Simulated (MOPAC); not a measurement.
# CH6BrClOSi2 (SMILES CO[Si]([SiH3])(Cl)Br): MNDOD, part 2 of 2

MOPAC 23.2.5. The steps go on from the part before.

### Step 3. The doublet cation: a structure relaxation at MNDOD

The input, ch6brclosi2.mop:

```
MNDOD GNORM=0.05 CYCLES=300 CHARGE=1 DISP UHF AUX(PRECISION=9) THREADS=1
job CH6BrClOSi2

C -1.556087 1 -1.666572 1 0.792281 1
O -0.636880 1 -0.893999 1 0.068521 1
Si 0.264521 1 0.524798 1 0.376653 1
Si 1.435540 1 0.995954 1 -1.520569 1
Cl 1.540374 1 0.288337 1 1.980978 1
Br -1.075724 1 2.273910 1 0.824811 1
H -1.864422 1 -2.522007 1 0.142411 1
H -1.108378 1 -2.080000 1 1.730166 1
H -2.469935 1 -1.082564 1 1.064615 1
H 2.178792 1 2.172461 1 -1.256665 1
H 2.302579 1 -0.090010 1 -1.790935 1
H 0.528091 1 1.198871 1 -2.586187 1
```

Command:

```
$ mopac ch6brclosi2.mop
```

ch6brclosi2.out:

```text
MOPAC v23.2.5
MNDOD CALCULATION RESULTS

 *  MNDOD      - The MNDOD Hamiltonian to be used
 *  UHF        - UNRESTRICTED HARTREE-FOCK CALCULATION
 *
 *
 *
 *                 CHARGE ON SYSTEM = +1
 *
 *
 *
 *  THREADS=1  - MULTI-THREADING NOT USED
 *  CYCLES=    - DO A MAXIMUM OF 300 STEPS
 *  GNORM      - EXIT WHEN GRADIENT NORM DROPS BELOW 0.050
 *  AUX        - OUTPUT AUXILIARY INFORMATION
 *  DISP       - PRINT DISPERSION AND HYDROGEN BOND ENERGIES
MNDOD GNORM=0.05 CYCLES=300 CHARGE=1 DISP UHF AUX(PRECISION=9) THREADS=1
 job CH6BrClOSi2

   ATOM   CHEMICAL          X               Y               Z
  NUMBER   SYMBOL      (ANGSTROMS)     (ANGSTROMS)     (ANGSTROMS)

     1       C         -1.55608700  *  -1.66657200  *   0.79228100  *
     2       O         -0.63688000  *  -0.89399900  *   0.06852100  *
     3      Si          0.26452100  *   0.52479800  *   0.37665300  *
     4      Si          1.43554000  *   0.99595400  *  -1.52056900  *
     5      Cl          1.54037400  *   0.28833700  *   1.98097800  *
     6      Br         -1.07572400  *   2.27391000  *   0.82481100  *
     7       H         -1.86442200  *  -2.52200700  *   0.14241100  *
     8       H         -1.10837800  *  -2.08000000  *   1.73016600  *
     9       H         -2.46993500  *  -1.08256400  *   1.06461500  *
    10       H          2.17879200  *   2.17246100  *  -1.25666500  *
    11       H          2.30257900  *  -0.09001000  *  -1.79093500  *
    12       H          0.52809100  *   1.19887100  *  -2.58618700  *

          CARTESIAN COORDINATES

    NO.       ATOM           X           Y           Z

     1         C         -1.5561     -1.6666      0.7923
     2         O         -0.6369     -0.8940      0.0685
     3        Si          0.2645      0.5248      0.3767
     4        Si          1.4355      0.9960     -1.5206
     5        Cl          1.5404      0.2883      1.9810
     6        Br         -1.0757      2.2739      0.8248
     7         H         -1.8644     -2.5220      0.1424
     8         H         -1.1084     -2.0800      1.7302
     9         H         -2.4699     -1.0826      1.0646
    10         H          2.1788      2.1725     -1.2567
    11         H          2.3026     -0.0900     -1.7909
    12         H          0.5281      1.1989     -2.5862

           Empirical Formula: C H6 O Si2 Cl Br  =    12 atoms

      MOLECULAR POINT GROUP   :   C1

          UHF CALCULATION, NO. OF ALPHA ELECTRONS =   19
                           NO. OF BETA  ELECTRONS =   18

          Geometry optimization using EF

          DIAGONAL MATRIX USED AS START HESSIAN

 CYCLE:     1 TIME:   0.402 TIME LEFT:  2.00D  GRAD.:    95.374 HEAT:  133.7857
 CYCLE:     2 TIME:   0.066 TIME LEFT:  2.00D  GRAD.:    65.685 HEAT:  129.6573
 CYCLE:     3 TIME:   0.039 TIME LEFT:  2.00D  GRAD.:    59.165 HEAT:  128.4190
 CYCLE:     4 TIME:   0.031 TIME LEFT:  2.00D  GRAD.:    49.197 HEAT:  126.9640
 CYCLE:     5 TIME:   0.023 TIME LEFT:  2.00D  GRAD.:    70.336 HEAT:  126.8520
 CYCLE:     6 TIME:   0.016 TIME LEFT:  2.00D  GRAD.:    24.247 HEAT:  125.1111
 CYCLE:     7 TIME:   0.027 TIME LEFT:  2.00D  GRAD.:    19.816 HEAT:  124.7809
 CYCLE:     8 TIME:   0.016 TIME LEFT:  2.00D  GRAD.:    17.636 HEAT:  124.5802
 CYCLE:     9 TIME:   0.020 TIME LEFT:  2.00D  GRAD.:    15.796 HEAT:  124.4351
 CYCLE:    10 TIME:   0.055 TIME LEFT:  2.00D  GRAD.:    10.356 HEAT:  123.8724
[... 132 lines of further cycles ...]
 CYCLE:   143 TIME:   0.016 TIME LEFT:  2.00D  GRAD.:     0.105 HEAT:  122.8531
 CYCLE:   144 TIME:   0.016 TIME LEFT:  2.00D  GRAD.:     0.104 HEAT:  122.8530
 CYCLE:   145 TIME:   0.016 TIME LEFT:  2.00D  GRAD.:     1.733 HEAT:  122.8549
 CYCLE:   146 TIME:   0.023 TIME LEFT:  2.00D  GRAD.:     1.391 HEAT:  122.8636
 CYCLE:   147 TIME:   0.051 TIME LEFT:  2.00D  GRAD.:     2.029 HEAT:  122.8614
 CYCLE:   148 TIME:   0.020 TIME LEFT:  2.00D  GRAD.:     1.693 HEAT:  122.8553
 CYCLE:   149 TIME:   0.016 TIME LEFT:  2.00D  GRAD.:     0.446 HEAT:  122.8534
 CYCLE:   150 TIME:   0.016 TIME LEFT:  2.00D  GRAD.:     0.092 HEAT:  122.8531
 CYCLE:   151 TIME:   0.012 TIME LEFT:  2.00D  GRAD.:     0.171 HEAT:  122.8529
 CYCLE:   152 TIME:   0.016 TIME LEFT:  2.00D  GRAD.:     0.046 HEAT:  122.8529

     GRADIENT =  0.04628 IS LESS THAN CUTOFF =  0.05000

 -------------------------------------------------------------------------------
 MNDOD GNORM=0.05 CYCLES=300 CHARGE=1 DISP UHF AUX(PRECISION=9) THREADS=1
 job CH6BrClOSi2

     GEOMETRY OPTIMISED USING EIGENVECTOR FOLLOWING (EF).
     SCF FIELD WAS ACHIEVED

                              MNDOD CALCULATION

          FINAL HEAT OF FORMATION =        122.85290 KCAL/MOL =     514.01652 KJ/MOL

          TOTAL ENERGY            =     -28005.46639 KCAL/MOL = ELECTRONIC ENERGY + CORE-CORE REPULSION
          ENERGY OF ATOMS         =      28128.31929 KCAL/MOL
                              SUM =        122.85290 KCAL/MOL
          DISPERSION ENERGY       =          0.00000 KCAL/MOL
                              SUM =        122.85290 KCAL/MOL = FINAL HEAT OF FORMATION

          TOTAL ENERGY            =      -1214.40815 EV
          ELECTRONIC ENERGY       =      -4075.54744 EV
          CORE-CORE REPULSION     =       2861.13928 EV
          COSMO AREA              =        183.99 SQUARE ANGSTROMS
          COSMO VOLUME            =        190.82 CUBIC ANGSTROMS

          GRADIENT NORM           =          0.04628          =       0.01336 PER ATOM
          IONIZATION POTENTIAL    =         15.453261 EV
          ALPHA SOMO LUMO (EV)    =        -15.650 -5.884
          BETA  SOMO LUMO (EV)    =        -15.453 -8.951
          NO. OF ALPHA ELECTRONS  =         19
          NO. OF BETA  ELECTRONS  =         18
          MOLECULAR WEIGHT        =        205.5858         POINT GROUP:  C1

          MOLECULAR DIMENSIONS (Angstroms)

            Atom       Atom       Distance
            H    10    H     7     6.34302
            H    11   Br     6     4.85994
           Cl     5    H    12     4.56733

          SCF CALCULATIONS        =        180

          WALL-CLOCK TIME         =      3.484 SECONDS
          COMPUTATION TIME        =      3.447 SECONDS

   ATOM   CHEMICAL          X               Y               Z
  NUMBER   SYMBOL      (ANGSTROMS)     (ANGSTROMS)     (ANGSTROMS)

     1       C         -1.51259900  *  -1.82036143  *   0.81262489  *
     2       O         -0.80591378  *  -0.80813796  *   0.11026639  *
     3      Si          0.37919807  *   0.33450695  *   0.36128787  *
     4      Si          1.46546477  *   1.02466781  *  -1.57487005  *
     5      Cl          1.44967302  *   0.30545410  *   2.06814581  *
     6      Br         -1.06287664  *   2.43260785  *   0.76557876  *
     7       H         -2.09711043  *  -2.39490573  *   0.05536179  *
     8       H         -0.81110576  *  -2.50904455  *   1.34096834  *
     9       H         -2.21235397  *  -1.36530948  *   1.55390218  *
    10       H          2.10210539  *   2.20524310  *  -1.14428734  *
    11       H          2.32869933  *  -0.04989239  *  -1.84898520  *
    12       H          0.44006120  *   1.23785917  *  -2.51194276  *

                             CARTESIAN COORDINATES

   1    C       -1.512598997    -1.820361428     0.812624887
   2    O       -0.805913775    -0.808137959     0.110266387
   3   Si        0.379198074     0.334506945     0.361287870
   4   Si        1.465464767     1.024667809    -1.574870052
   5   Cl        1.449673018     0.305454102     2.068145809
   6   Br       -1.062876637     2.432607850     0.765578756
   7    H       -2.097110428    -2.394905729     0.055361788
   8    H       -0.811105762    -2.509044553     1.340968338
   9    H       -2.212353967    -1.365309481     1.553902185
  10    H        2.102105385     2.205243104    -1.144287343
  11    H        2.328699333    -0.049892386    -1.848985197
  12    H        0.440061199     1.237859168    -2.511942764

           Empirical Formula: C H6 O Si2 Cl Br  =    12 atoms

      MOLECULAR POINT GROUP   :   C1

          ALPHA EIGENVALUES
 -47.22231 -32.73488 -26.52201 -25.39712 -23.87074 -23.02525 -20.79998 -20.74107
 -19.74831 -18.41025 -18.30032 -18.02709 -17.75817 -17.55945 -16.96861 -16.71292
 -16.46035 -16.30006 -15.65004  -5.88359  -4.52050  -3.56621  -3.03452  -2.42363
  -1.50088  -1.45396  -0.13419  -0.10876   0.90421   1.04460   6.32090   7.05715
   7.26897   7.76378   8.03004   8.32586   8.57496   9.18542   9.33519  10.12898
  15.01226  15.08793  15.17647  15.36926  15.37681  29.92809  29.95667  30.26261
  30.56951  30.64543

           BETA EIGENVALUES
 -47.21072 -32.73168 -25.65965 -23.96482 -23.69291 -22.95296 -20.79320 -20.67553
 -19.62762 -18.36831 -18.29040 -17.82122 -17.62406 -17.03337 -16.78934 -16.41156
 -15.87628 -15.45326  -8.95119  -5.78084  -4.52049  -3.55223  -3.03812  -2.42457
  -1.50365  -1.45397  -0.13383  -0.10837   0.90521   1.04665   6.31132   7.05646
   7.27025   7.77863   8.02987   8.32595   8.57493   9.18437   9.33665  10.13169
  15.02600  15.10366  15.18559  15.37997  15.38696  30.76457  30.79660  31.29239
  31.57551  31.69583

              NET ATOMIC CHARGES AND DIPOLE CONTRIBUTIONS

  ATOM NO.   TYPE          CHARGE      No. of ELECS.   s-Pop       p-Pop       d-Pop
    1          C           0.262763        3.7372     1.22621     2.51103
    2          O          -0.396671        6.3967     1.73937     4.65730
    3         Si           0.297079        3.7029     1.21807     1.98471     0.50015
    4         Si           0.974626        3.0254     1.06019     1.80699     0.15820
    5         Cl           0.042198        6.9578     1.94759     4.98618     0.02404
    6         Br           0.350916        6.6491     1.96521     4.67475     0.00912
    7          H           0.053253        0.9467     0.94675
    8          H           0.020993        0.9790     0.97901
    9          H           0.015085        0.9849     0.98491
   10          H          -0.213601        1.2136     1.21360
   11          H          -0.199044        1.1990     1.19904
   12          H          -0.207597        1.2076     1.20760
 DIPOLE           X         Y         Z       TOTAL
 POINT-CHG.     0.234    -0.541    -1.178     1.317
 HYBRID        -0.252    -0.426     0.450     0.669
 SUM           -0.017    -0.966    -0.728     1.210

          ATOMIC ORBITAL ELECTRON POPULATIONS

     Atom    s        px        py        pz      x^2-y^2     xz        z^2       yz        xy
    1  C   1.22621   0.85410   0.77723   0.87969
    2  O   1.73937   1.54995   1.45309   1.65426
    3 Si   1.21807   0.60291   0.55672   0.82507   0.10764   0.09569   0.09775   0.10394   0.09513
    4 Si   1.06019   0.61260   0.63133   0.56305   0.01810   0.04783   0.02866   0.02274   0.04087
    5 Cl   1.94759   1.68450   1.83845   1.46323   0.00202   0.00807   0.00749   0.00356   0.00290
    6 Br   1.96521   1.43941   1.66717   1.56818   0.00219   0.00123   0.00127   0.00132   0.00312
    7  H   0.94675
    8  H   0.97901
    9  H   0.98491
   10  H   1.21360
   11  H   1.19904
   12  H   1.20760

                    (SZ)    =    0.500000
                    (S**2)  =    0.752690

          ATOMIC ORBITAL SPIN POPULATIONS

    Atom   Total    s     px     py     pz   x^2-y^2  xz     z^2    yz     xy
         Atomic
    1  C -0.0000 -0.000 -0.000  0.000 -0.000
    2  O  0.0040  0.000  0.001  0.003 -0.000
    3 Si -0.0189  0.001 -0.008 -0.006 -0.004  0.000  0.000 -0.001 -0.000 -0.001
    4 Si -0.0035 -0.000 -0.000 -0.000 -0.002  0.000 -0.000  0.000 -0.000 -0.000
    5 Cl  0.0111  0.000  0.002  0.008  0.001  0.000 -0.000  0.000 -0.000  0.000
    6 Br  1.0078  0.006  0.451  0.151  0.400  0.000 -0.000  0.000  0.000 -0.000
    7  H  0.0000  0.000
    8  H  0.0001  0.000
    9  H -0.0000 -0.000
   10  H  0.0004  0.000
   11  H -0.0011 -0.001
   12  H  0.0000  0.000

 *                    *
 * JOB ENDED NORMALLY *
 *                    *

 TOTAL JOB TIME:             3.49 SECONDS

 == MOPAC DONE ==
```

Run time: 3.9 s. Hardware: 1 thread of Arm Neoverse N1, shared host.

The path in brief:

```tsv
step	energy from the first frame kept (eV)	largest force (eV/Å)
0	0.0000	2.8110
7	-0.3992	0.3680
14	-0.4511	0.1219
21	-0.4633	0.0886
28	-0.4697	0.0426
35	-0.4712	0.0170
42	-0.4717	0.0169
49	-0.4719	0.0081
56	-0.4721	0.0060
63	-0.4719	0.0357
70	-0.4725	0.0118
77	-0.4727	0.1152
84	-0.4735	0.0255
91	-0.4737	0.0568
98	-0.4739	0.0326
105	-0.4735	0.0913
112	-0.4740	0.0035
119	-0.4740	0.0071
126	-0.4741	0.0021
133	-0.4741	0.0023
140	-0.4740	0.0272
147	-0.4740	0.0400
151	-0.4741	0.0010
```

After the run. Bond lengths: C1–O2 1.420 Å, O2–Si3 1.665 Å, Si3–Si4 2.325 Å, Si3–Cl5 2.015 Å, Si3–Br6 2.578 Å, C1–H7 1.116 Å, C1–H8 1.116 Å, C1–H9 1.116 Å, Si4–H10 1.409 Å, Si4–H11 1.405 Å, Si4–H12 1.405 Å. Some angles: C1–O2–Si3 140.2°, O2–Si3–Si4 114.2°, O2–Si3–Cl5 119.7°, O2–Si3–Br6 100.6°, Si4–Si3–Cl5 117.5°, Si4–Si3–Br6 98.6°, Cl5–Si3–Br6 100.1°, O2–C1–H7 107.0°, O2–C1–H8 111.2°, O2–C1–H9 110.5°.

### Step 4. Summary of results

What follows sums up all 2 parts.

At MNDOD:

| quantity | value |
| --- | --- |
| run 1, MNDOD: total energy at the end | -45.00094 Eh |
| run 1, MNDOD: dipole moment | 1.86 D |
| run 1, MNDOD: HOMO energy | -10.95 eV |
| run 1, MNDOD: LUMO energy | -0.62 eV |
| run 1, MNDOD: HOMO–LUMO gap | 10.33 eV |
| run 1, MNDOD: heat of formation | -110.7 kcal/mol |
| doublet cation: total energy at the end | -44.62868 Eh |
| doublet cation: HOMO energy (over α and β) | -15.45 eV |
| doublet cation: LUMO energy (over α and β) | -8.95 eV |
| doublet cation: heat of formation | 122.9 kcal/mol |
| doublet cation: ⟨S²⟩ | 0.753 |
| adiabatic ionisation energy (to the doublet cation, no zero-point term) | 10.130 eV |

The adiabatic ionisation energy (to the doublet cation, no zero-point term) is 10.13 eV (977 kJ/mol). The optimisation (run 1, MNDOD) took 71 steps and changed the energy by -0.548 eV. The optimisation (doublet cation) took 151 steps and changed the energy by -0.474 eV.
